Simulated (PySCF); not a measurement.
# FeI4−: ligand-field states

What do calculations give for the ligand-field states of FeI4−?

Computed with PySCF 2.14.0 and routines of our own; the level stands in each step. Atoms count from 0.

### 1 The system as given

5 atoms, charge -1, states of the metal's open shell are computed; geometry from: model geometry, bond lengths from ionic radii.

### 2 Ligand-field states: state-averaged CASSCF

What the job is given:

```
{"job": {"kind": "lf", "basis": {"metal": "x2c-TZVPall", "ligand": "x2c-SVPall"}, "nevpt": true}, "charge": -1, "metal": "Fe", "open_shell": "d5"}
Fe     0.000000     0.000000     0.000000
I      1.492450     1.492450     1.492451
I     -1.492450    -1.492450     1.492451
I     -1.492450     1.492450    -1.492451
I      1.492450    -1.492450    -1.492451
```

Level: state-averaged CASSCF of the metal d shell, SC-NEVPT2 on the averaged canonical orbitals, state-interaction spin-orbit coupling.

Run with:

```bash
OMP_NUM_THREADS=1 python lf_run.py task.json out
```

The driver reads the jobs from task.json and runs them one after another.

The program printed:

```text
basis functions 192, electrons 239, active (5e, 5o)
stage 1: DIIS on the effective Fock matrix, level shift 0.30
cycle   1  E = -29710.8979948276  dE = -2.971e+04  max|g| = 3.437e+00
cycle   2  E = -29715.4971948421  dE = -4.599e+00  max|g| = 2.355e+00
cycle   3  E = -29713.5131463169  dE =  1.984e+00  max|g| = 2.867e+00
cycle   4  E = -29718.8234989355  dE = -5.310e+00  max|g| = 1.020e+00
cycle   5  E = -29718.4737234729  dE =  3.498e-01  max|g| = 1.058e+00
cycle   6  E = -29717.5273149746  dE =  9.464e-01  max|g| = 1.425e+00
cycle   7  E = -29717.4562001446  dE =  7.111e-02  max|g| = 1.536e+00
cycle   8  E = -29718.8749587846  dE = -1.419e+00  max|g| = 8.025e-01
cycle   9  E = -29719.6249369426  dE = -7.500e-01  max|g| = 2.505e-01
cycle  10  E = -29719.6410814336  dE = -1.614e-02  max|g| = 2.600e-01
cycle  11  E = -29719.6825777025  dE = -4.150e-02  max|g| = 1.814e-01
cycle  12  E = -29719.6396097345  dE =  4.297e-02  max|g| = 1.006e-01
cycle  13  E = -29719.5248327304  dE =  1.148e-01  max|g| = 2.384e-01
cycle  14  E = -29718.8194079943  dE =  7.054e-01  max|g| = 7.429e-01
cycle  15  E = -29717.3026517322  dE =  1.517e+00  max|g| = 1.443e+00
stage 2: quasi-Newton rotations from the point of smallest gradient
cycle  17  E = -29719.7052586312  dE = -6.565e-02  max|g| = 7.866e-02
cycle  18  E = -29719.7138364003  dE = -8.578e-03  max|g| = 9.022e-02
cycle  21  E = -29719.7202109400  dE = -6.375e-03  max|g| = 6.940e-02
cycle  22  E = -29719.7231812272  dE = -2.970e-03  max|g| = 2.641e-02
cycle  23  E = -29719.7235638770  dE = -3.826e-04  max|g| = 6.613e-03
cycle  24  E = -29719.7236162977  dE = -5.242e-05  max|g| = 2.208e-03
cycle  25  E = -29719.7236280768  dE = -1.178e-05  max|g| = 5.962e-04
cycle  26  E = -29719.7236288789  dE = -8.021e-07  max|g| = 2.904e-04
cycle  27  E = -29719.7236290915  dE = -2.126e-07  max|g| = 1.052e-04
cycle  28  E = -29719.7236291093  dE = -1.779e-08  max|g| = 3.436e-05
cycle  29  E = -29719.7236291121  dE = -2.823e-09  max|g| = 1.129e-05
cycle  30  E = -29719.7236291125  dE = -4.256e-10  max|g| = 3.753e-06
converged average energy = -29719.7236291125

 mult deg   label        CASSCF/cm-1   NEVPT2/cm-1
   6   1   6A1                 0.0           0.0
   4   3   4T1             28069.5       20693.7
   4   3   4T2             28838.8       25234.2
   4   2   4E              29783.9       27018.7
   4   1   4A1             29981.6       27530.8
   2   3   2T2             40279.7       28929.3
   4   3   4T2             35901.4       29026.9
   4   2   4E              37816.3       33087.4
   2   1   2A2             40365.4       33322.9
   2   3   2T1             41452.8       35009.7
   4   3   4T1             36631.5       35224.5
   2   3   2T2             41271.6       36066.9
   2   2   2E              41599.1       37323.9
   2   3   2T2             45754.0       37948.5
   2   2   2E              46593.9       38332.0
   2   1   2A1             42715.3       39990.2
   2   3   2T1             48623.0       40850.7
   4   3   4T1             48760.4       41515.0
   2   3   2T2             50296.8       44152.2
   4   1   4A2             52875.5       45679.1
   2   1   2A1             53412.1       45870.0
   2   3   2T1             51679.5       45944.5
   4   3   4T2             51700.0       46215.6
   2   1   2A2             50105.7       46604.9
   2   2   2E              52701.1       47129.4
   2   3   2T1             53373.9       48489.6
   2   3   2T2             56801.5       49463.2
   2   2   2E              54829.0       49966.7
   2   3   2T2             54639.2       50064.0
   2   3   2T1             58273.3       51045.5
   2   3   2T1             55310.9       51342.5
   2   1   2A2             58717.8       52017.9
   2   1   2A1             63741.1       53364.4
   2   3   2T2             58638.7       56343.2
   2   2   2E              70904.5       59700.0
   2   3   2T2             71470.3       61151.6
   2   2   2E              78508.3       65907.4
   2   3   2T1             78235.9       66263.6
   2   1   2A1             78623.7       67486.1
   2   3   2T2             79036.4       67815.0
   2   3   2T1             95717.1       78086.4
   2   2   2E             102525.3       82508.6
   2   3   2T2            104414.9       85385.9

spin-orbit levels / cm-1
      0.00  x6  6A1 1.00
  20611.06  x2  4T1 1.00
  20629.66  x4  4T1 1.00
  20734.26  x4  4T1 1.00
  20807.91  x2  4T1 1.00
  25171.40  x4  4T2 1.00
  25180.27  x2  4T2 1.00
  25264.63  x4  4T2 1.00
  25313.31  x2  4T2 1.00
  27012.01  x2  4E 1.00
  27016.00  x4  4E 1.00
  27020.31  x2  4E 1.00
  27529.16  x4  4A1 1.00
  28825.46  x2  4T2 0.61 2T2 0.39
  28828.52  x4  2T2 0.56 4T2 0.43
  29005.16  x2  2T2 0.61 4T2 0.39
  29083.39  x4  4T2 0.56 2T2 0.43
  29094.41  x4  4T2 1.00
  29103.25  x2  4T2 1.00
```

It took 55 s on 1 thread of Arm Neoverse V1, shared host; peak memory 0.63 GiB.

From this job:

```csv
quantity,value
spin-orbit constant ζ,251 cm⁻¹
```

Powder susceptibility:

```csv
T (K),χT (cm³ K/mol),μ(eff)
2,4.386,5.92
5,4.386,5.92
10,4.386,5.92
20,4.386,5.92
30,4.386,5.92
50,4.386,5.92
75,4.386,5.92
100,4.386,5.92
150,4.386,5.92
200,4.386,5.92
250,4.386,5.92
300,4.386,5.92
```

### 3 Ligand-field states: state-averaged CASSCF (bond length × 0.92)

What the job is given:

```
{"job": {"kind": "lf", "basis": {"metal": "x2c-TZVPall", "ligand": "x2c-SVPall"}, "nevpt": true, "reuse": true}, "charge": -1, "metal": "Fe", "open_shell": "d5"}
Fe     0.000000     0.000000     0.000000
I      1.373054     1.373054     1.373055
I     -1.373054    -1.373054     1.373055
I     -1.373054     1.373054    -1.373055
I      1.373054    -1.373054    -1.373055
```

Level: state-averaged CASSCF of the metal d shell, SC-NEVPT2 on the averaged canonical orbitals, state-interaction spin-orbit coupling.

The program printed:

```text
basis functions 192, electrons 239, active (5e, 5o)
start from the orbitals of the previous structure
stage 1: DIIS on the effective Fock matrix, level shift 0.30
cycle   1  E = -29713.3880563739  dE = -2.971e+04  max|g| = 6.859e+00
cycle   2  E = -29719.1231515016  dE = -5.735e+00  max|g| = 4.922e-01
cycle   3  E = -29718.9486600631  dE =  1.745e-01  max|g| = 4.366e-01
cycle   4  E = -29719.2587750089  dE = -3.101e-01  max|g| = 6.016e-01
cycle   5  E = -29719.3626537817  dE = -1.039e-01  max|g| = 5.115e-01
cycle   6  E = -29719.5703370014  dE = -2.077e-01  max|g| = 3.032e-01
cycle   7  E = -29719.5828989743  dE = -1.256e-02  max|g| = 2.983e-01
cycle   8  E = -29719.6362377458  dE = -5.334e-02  max|g| = 1.292e-01
cycle   9  E = -29719.6289821585  dE =  7.256e-03  max|g| = 1.803e-01
cycle  10  E = -29719.5849035946  dE =  4.408e-02  max|g| = 1.835e-01
cycle  11  E = -29719.4812030986  dE =  1.037e-01  max|g| = 1.638e-01
cycle  12  E = -29719.3851063042  dE =  9.610e-02  max|g| = 1.626e-01
cycle  13  E = -29719.2791193517  dE =  1.060e-01  max|g| = 2.615e-01
cycle  14  E = -29719.1350360456  dE =  1.441e-01  max|g| = 4.196e-01
cycle  15  E = -29718.8698487266  dE =  2.652e-01  max|g| = 6.195e-01
stage 2: quasi-Newton rotations from the point of smallest gradient
cycle  18  E = -29719.6478188571  dE = -1.158e-02  max|g| = 5.018e-02
cycle  19  E = -29719.6630148587  dE = -1.520e-02  max|g| = 6.764e-02
cycle  20  E = -29719.6653995174  dE = -2.385e-03  max|g| = 5.956e-03
cycle  21  E = -29719.6654693819  dE = -6.986e-05  max|g| = 2.623e-03
cycle  22  E = -29719.6654755455  dE = -6.164e-06  max|g| = 4.436e-04
cycle  23  E = -29719.6654761185  dE = -5.729e-07  max|g| = 1.816e-04
cycle  24  E = -29719.6654762032  dE = -8.475e-08  max|g| = 3.298e-05
cycle  25  E = -29719.6654762103  dE = -7.080e-09  max|g| = 7.311e-06
converged average energy = -29719.6654762103

 mult deg   label        CASSCF/cm-1   NEVPT2/cm-1
   6   1   6A1                 0.0           0.0
   4   3   4T1             24570.3       15678.7
   2   3   2T2             34927.7       19242.0
   4   3   4T2             26165.0       21762.6
   4   3   4T2             32373.1       24521.6
   4   2   4E              27570.7       24590.9
   4   1   4A1             27826.1       25365.0
   2   1   2A2             35777.6       26919.6
   2   3   2T1             37202.3       28926.0
   2   3   2T2             37314.9       30286.4
   4   2   4E              35277.3       30507.8
   2   2   2E              37817.0       31722.6
   4   3   4T1             35306.0       33916.0
   2   2   2E              42204.9       33937.7
   2   3   2T1             44141.2       34925.5
   2   3   2T2             41685.6       35008.3
   2   1   2A1             39555.1       36568.5
   4   3   4T1             45216.0       38551.8
   2   3   2T2             46444.8       39734.2
   2   1   2A1             48847.4       40153.4
   2   3   2T1             47856.0       42060.0
   4   1   4A2             49601.3       42179.8
   2   2   2E              49094.0       42727.7
   2   1   2A2             47474.3       44300.5
   2   3   2T1             49798.1       44351.8
   4   3   4T2             49157.5       44470.2
   2   3   2T2             51390.3       44569.4
   2   3   2T2             52433.3       44793.6
   2   2   2E              51603.2       47031.2
   2   3   2T1             54261.3       47282.0
   2   1   2A1             58654.4       47949.1
   2   1   2A2             54902.0       48659.6
   2   3   2T1             52582.7       49515.9
   2   2   2E              65606.4       54205.6
   2   3   2T2             66656.6       56327.9
   2   3   2T2             57654.2       57362.2
   2   2   2E              72758.5       59714.1
   2   3   2T1             72643.9       60728.1
   2   1   2A1             73542.1       62881.2
   2   3   2T2             74051.7       63287.7
   2   3   2T1             88593.3       70923.9
   2   2   2E              95133.5       75158.5
   2   3   2T2             97111.1       78022.3

spin-orbit levels / cm-1
      0.00  x6  6A1 1.00
  15532.83  x2  4T1 0.99
  15561.02  x4  4T1 1.00
  15752.25  x4  4T1 1.00
  15875.39  x2  4T1 1.00
  19107.23  x2  2T2 0.99
  19324.15  x4  2T2 0.99
  21666.33  x4  4T2 1.00
  21680.51  x2  4T2 1.00
  21830.50  x4  4T2 0.99
  21900.74  x2  4T2 1.00
  24379.65  x2  4T2 0.98
  24475.68  x4  4T2 0.93 4E 0.07
  24531.76  x2  4T2 0.51 4E 0.49
  24567.23  x4  4T2 0.59 4E 0.41
  24585.05  x2  4E 0.99
  24618.30  x4  4E 0.52 4T2 0.48
  24649.60  x2  4E 0.51 4T2 0.49
  25354.69  x4  4A1 1.00
```

Wall time 43 s (1 thread of Arm Neoverse V1, shared host); peak memory 0.64 GiB.

In short:

```csv
quantity,value
spin-orbit constant ζ,179 cm⁻¹
```

Powder susceptibility:

```csv
T (K),χT (cm³ K/mol),μ(eff)
2,4.385,5.92
20,4.385,5.92
100,4.385,5.92
300,4.385,5.92
```

### 4 Ligand-field states: state-averaged CASSCF (bond length × 0.96)

What the job is given:

```
{"job": {"kind": "lf", "basis": {"metal": "x2c-TZVPall", "ligand": "x2c-SVPall"}, "nevpt": true, "reuse": true}, "charge": -1, "metal": "Fe", "open_shell": "d5"}
Fe     0.000000     0.000000     0.000000
I      1.432752     1.432752     1.432753
I     -1.432752    -1.432752     1.432753
I     -1.432752     1.432752    -1.432753
I      1.432752    -1.432752    -1.432753
```

Method: state-averaged CASSCF of the metal d shell, SC-NEVPT2 on the averaged canonical orbitals, state-interaction spin-orbit coupling.

The program printed:

```text
basis functions 192, electrons 239, active (5e, 5o)
start from the orbitals of the previous structure
stage 1: DIIS on the effective Fock matrix, level shift 0.30
cycle   1  E = -29717.4083684039  dE = -2.972e+04  max|g| = 4.676e+00
cycle   2  E = -29719.5698902618  dE = -2.162e+00  max|g| = 3.329e-01
cycle   3  E = -29719.3261289536  dE =  2.438e-01  max|g| = 2.223e-01
cycle   4  E = -29717.9254759887  dE =  1.401e+00  max|g| = 1.178e+00
cycle   5  E = -29719.1773014447  dE = -1.252e+00  max|g| = 4.625e-01
cycle   6  E = -29718.4872234970  dE =  6.901e-01  max|g| = 8.284e-01
cycle   7  E = -29719.3734292622  dE = -8.862e-01  max|g| = 2.295e-01
cycle   8  E = -29718.6523613669  dE =  7.211e-01  max|g| = 7.181e-01
cycle   9  E = -29718.8524002339  dE = -2.000e-01  max|g| = 6.745e-01
cycle  10  E = -29718.2071797253  dE =  6.452e-01  max|g| = 9.709e-01
cycle  11  E = -29718.3016886800  dE = -9.451e-02  max|g| = 9.520e-01
cycle  12  E = -29717.8027784317  dE =  4.989e-01  max|g| = 1.191e+00
cycle  13  E = -29718.4232555526  dE = -6.205e-01  max|g| = 9.469e-01
cycle  14  E = -29717.7449739169  dE =  6.783e-01  max|g| = 1.325e+00
cycle  15  E = -29718.4930408777  dE = -7.481e-01  max|g| = 9.454e-01
stage 2: quasi-Newton rotations from the point of smallest gradient
cycle  17  E = -29719.5703851308  dE = -2.443e-01  max|g| = 2.080e-01
cycle  18  E = -29719.6564145346  dE = -8.603e-02  max|g| = 2.423e-01
cycle  21  E = -29719.6952029088  dE = -3.879e-02  max|g| = 7.468e-02
cycle  22  E = -29719.7052006568  dE = -9.998e-03  max|g| = 1.687e-02
cycle  23  E = -29719.7066830540  dE = -1.482e-03  max|g| = 7.397e-03
cycle  24  E = -29719.7068795612  dE = -1.965e-04  max|g| = 2.533e-03
cycle  25  E = -29719.7068903783  dE = -1.082e-05  max|g| = 7.230e-04
cycle  26  E = -29719.7068910825  dE = -7.042e-07  max|g| = 2.202e-04
cycle  27  E = -29719.7068911953  dE = -1.128e-07  max|g| = 6.879e-05
cycle  28  E = -29719.7068912261  dE = -3.072e-08  max|g| = 2.315e-05
cycle  29  E = -29719.7068912299  dE = -3.831e-09  max|g| = 1.162e-05
cycle  30  E = -29719.7068912303  dE = -4.366e-10  max|g| = 2.748e-06
converged average energy = -29719.7068912303

 mult deg   label        CASSCF/cm-1   NEVPT2/cm-1
   6   1   6A1                 0.0           0.0
   4   3   4T1             26567.7       18559.9
   4   3   4T2             27710.6       23804.6
   2   3   2T2             37998.4       24787.6
   4   2   4E              28844.0       25989.4
   4   1   4A1             29059.3       26603.6
   4   3   4T2             34408.6       27110.2
   2   1   2A2             38418.0       30599.8
   4   2   4E              36726.7       31973.5
   2   3   2T1             39649.1       32436.4
   2   3   2T2             39604.2       33668.8
   4   3   4T1             36089.3       34785.5
   2   2   2E              40023.9       35080.5
   2   2   2E              44699.2       36355.0
   2   3   2T2             43969.1       36749.0
   2   3   2T1             46735.3       38362.2
   2   1   2A1             41369.0       38539.3
   4   3   4T1             47221.8       40199.7
   2   3   2T2             48669.3       42281.5
   2   1   2A1             51489.0       43504.3
   4   1   4A2             51464.1       44155.0
   2   3   2T1             50039.5       44285.5
   2   2   2E              51181.3       45276.2
   4   3   4T2             50577.6       45443.7
   2   1   2A2             48977.3       45688.1
   2   3   2T2             54961.5       46068.0
   2   3   2T1             51873.3       46776.1
   2   3   2T2             53308.0       48578.9
   2   2   2E              53434.9       48749.1
   2   3   2T1             56549.0       49374.9
   2   1   2A2             57070.8       50532.3
   2   3   2T1             54102.1       50598.6
   2   1   2A1             61563.1       51008.5
   2   2   2E              68639.6       57342.6
   2   3   2T2             58114.5       57436.6
   2   3   2T2             69411.7       59100.6
   2   2   2E              76046.8       63241.9
   2   3   2T1             75834.7       63872.1
   2   1   2A1             76422.7       65492.6
   2   3   2T2             76865.2       65838.0
   2   3   2T1             92671.9       75024.8
   2   2   2E              99354.4       79376.1
   2   3   2T2            101272.2       82232.4

spin-orbit levels / cm-1
      0.00  x6  6A1 1.00
  18453.06  x2  4T1 1.00
  18474.43  x4  4T1 1.00
  18614.97  x4  4T1 1.00
  18709.31  x2  4T1 1.00
  23727.95  x4  4T2 1.00
  23739.25  x2  4T2 1.00
  23825.68  x4  4T2 0.98
  23898.97  x2  4T2 0.99
  24741.95  x2  2T2 0.98
  24842.92  x4  2T2 0.97
  25983.40  x2  4E 1.00
  25986.07  x4  4E 1.00
  25989.33  x2  4E 1.00
  26599.88  x4  4A1 1.00
  26979.93  x2  4T2 0.99
  27069.93  x4  4T2 0.99
  27181.61  x4  4T2 1.00
  27186.83  x2  4T2 1.00
```

It took 49 s on 1 thread of Arm Neoverse V1, shared host; peak memory 0.64 GiB.

Key values:

```csv
quantity,value
spin-orbit constant ζ,220 cm⁻¹
```

Powder susceptibility:

```csv
T (K),χT (cm³ K/mol),μ(eff)
2,4.385,5.92
20,4.385,5.92
100,4.385,5.92
300,4.385,5.92
```

### 5 Ligand-field states: state-averaged CASSCF (bond length × 1.04)

What the job is given:

```
{"job": {"kind": "lf", "basis": {"metal": "x2c-TZVPall", "ligand": "x2c-SVPall"}, "nevpt": true, "reuse": true}, "charge": -1, "metal": "Fe", "open_shell": "d5"}
Fe     0.000000     0.000000     0.000000
I      1.552148     1.552148     1.552149
I     -1.552148    -1.552148     1.552149
I     -1.552148     1.552148    -1.552149
I      1.552148    -1.552148    -1.552149
```

Method: state-averaged CASSCF of the metal d shell, SC-NEVPT2 on the averaged canonical orbitals, state-interaction spin-orbit coupling.

The program printed:

```text
basis functions 192, electrons 239, active (5e, 5o)
start from the orbitals of the previous structure
stage 1: DIIS on the effective Fock matrix, level shift 0.30
cycle   1  E = -29715.4942164769  dE = -2.972e+04  max|g| = 5.864e+00
cycle   2  E = -29718.9663632459  dE = -3.472e+00  max|g| = 6.984e-01
cycle   3  E = -29718.9886787454  dE = -2.232e-02  max|g| = 1.267e+00
cycle   4  E = -29719.5726567090  dE = -5.840e-01  max|g| = 1.822e-01
cycle   5  E = -29719.6716991368  dE = -9.904e-02  max|g| = 1.069e-01
cycle   6  E = -29719.5704883203  dE =  1.012e-01  max|g| = 2.396e-01
cycle   7  E = -29719.2016736900  dE =  3.688e-01  max|g| = 4.831e-01
cycle   8  E = -29718.5389226661  dE =  6.628e-01  max|g| = 8.776e-01
cycle   9  E = -29717.7974761552  dE =  7.414e-01  max|g| = 1.297e+00
cycle  10  E = -29717.2900322246  dE =  5.074e-01  max|g| = 1.530e+00
cycle  11  E = -29716.8612892322  dE =  4.287e-01  max|g| = 1.705e+00
cycle  12  E = -29716.5991096594  dE =  2.622e-01  max|g| = 1.806e+00
cycle  13  E = -29716.3164968959  dE =  2.826e-01  max|g| = 1.883e+00
cycle  14  E = -29715.4009600732  dE =  9.155e-01  max|g| = 2.167e+00
cycle  15  E = -29714.7291110669  dE =  6.718e-01  max|g| = 2.362e+00
stage 2: quasi-Newton rotations from the point of smallest gradient
cycle  17  E = -29719.7048963122  dE = -3.320e-02  max|g| = 1.004e-01
cycle  19  E = -29719.7183610705  dE = -1.346e-02  max|g| = 6.501e-02
cycle  20  E = -29719.7223292887  dE = -3.968e-03  max|g| = 6.511e-03
cycle  21  E = -29719.7226186870  dE = -2.894e-04  max|g| = 3.845e-03
cycle  22  E = -29719.7226435329  dE = -2.485e-05  max|g| = 1.417e-03
cycle  23  E = -29719.7226459792  dE = -2.446e-06  max|g| = 4.550e-04
cycle  24  E = -29719.7226462336  dE = -2.543e-07  max|g| = 1.215e-04
cycle  25  E = -29719.7226462586  dE = -2.503e-08  max|g| = 5.756e-05
cycle  26  E = -29719.7226462613  dE = -2.721e-09  max|g| = 5.623e-06
converged average energy = -29719.7226462613

 mult deg   label        CASSCF/cm-1   NEVPT2/cm-1
   6   1   6A1                 0.0           0.0
   4   3   4T1             29186.3       22248.7
   4   3   4T2             29651.8       26235.9
   4   2   4E              30466.2       27759.2
   4   1   4A1             30660.9       28210.6
   4   3   4T2             36981.9       30405.4
   2   3   2T2             41946.0       31975.3
   4   2   4E              38625.5       33914.7
   2   1   2A2             41781.9       35289.2
   4   3   4T1             37013.4       35466.7
   2   3   2T1             42769.3       36858.1
   2   3   2T2             42472.4       37732.4
   2   3   2T2             47142.4       38744.2
   2   2   2E              42720.8       38832.5
   2   2   2E              47993.8       39836.9
   2   1   2A1             43702.7       41042.5
   4   3   4T1             49892.8       42540.4
   2   3   2T1             49978.5       42608.7
   2   3   2T2             51467.7       45508.8
   4   3   4T2             52563.7       46834.8
   4   1   4A2             53945.0       46842.3
   2   3   2T1             52892.2       47163.3
   2   1   2A2             50940.7       47219.2
   2   1   2A1             54803.5       47525.2
   2   2   2E              53798.4       48445.1
   2   3   2T1             54458.4       49669.0
   2   2   2E              55869.7       50838.8
   2   3   2T2             55620.4       50974.5
   2   3   2T1             56242.7       51934.5
   2   3   2T1             59546.5       52280.1
   2   1   2A2             59939.4       53132.8
   2   3   2T2             57808.0       53681.6
   2   3   2T2             59394.5       53907.8
   2   1   2A1             65340.5       55105.4
   2   2   2E              72567.4       61401.8
   2   3   2T2             72984.0       62633.7
   2   2   2E              80321.2       67853.6
   2   3   2T1             80006.2       68003.8
   2   1   2A1             80266.8       68934.7
   2   3   2T2             80666.8       69292.4
   2   3   2T1             97950.9       80287.9
   2   2   2E             104851.7       84696.6
   2   3   2T2            106744.5       87718.7

spin-orbit levels / cm-1
      0.00  x6  6A1 1.00
  22183.06  x2  4T1 1.00
  22199.63  x4  4T1 1.00
  22278.15  x4  4T1 1.00
  22336.71  x2  4T1 1.00
  26183.34  x4  4T2 1.00
  26190.29  x2  4T2 1.00
  26262.57  x4  4T2 1.00
  26299.50  x2  4T2 1.00
  27751.97  x2  4E 1.00
  27756.48  x4  4E 1.00
  27761.43  x2  4E 1.00
  28209.53  x4  4A1 1.00
  30274.49  x2  4T2 0.99
  30338.60  x2  4T2 0.99
  30338.65  x2  4T2 0.99
  30464.65  x2  4T2 1.00
  30464.71  x2  4T2 1.00
  30479.20  x2  4T2 1.00
  31966.92  x4  2T2 0.99
  32020.08  x2  2T2 0.99
```

Run time: 45 s. Hardware: 1 thread of Arm Neoverse V1, shared host; peak memory 0.64 GiB.

In short:

```csv
quantity,value
spin-orbit constant ζ,276 cm⁻¹
```

Powder susceptibility:

```csv
T (K),χT (cm³ K/mol),μ(eff)
2,4.386,5.92
20,4.386,5.92
100,4.386,5.92
300,4.386,5.92
```

(Part 1 of 2 ends here.)
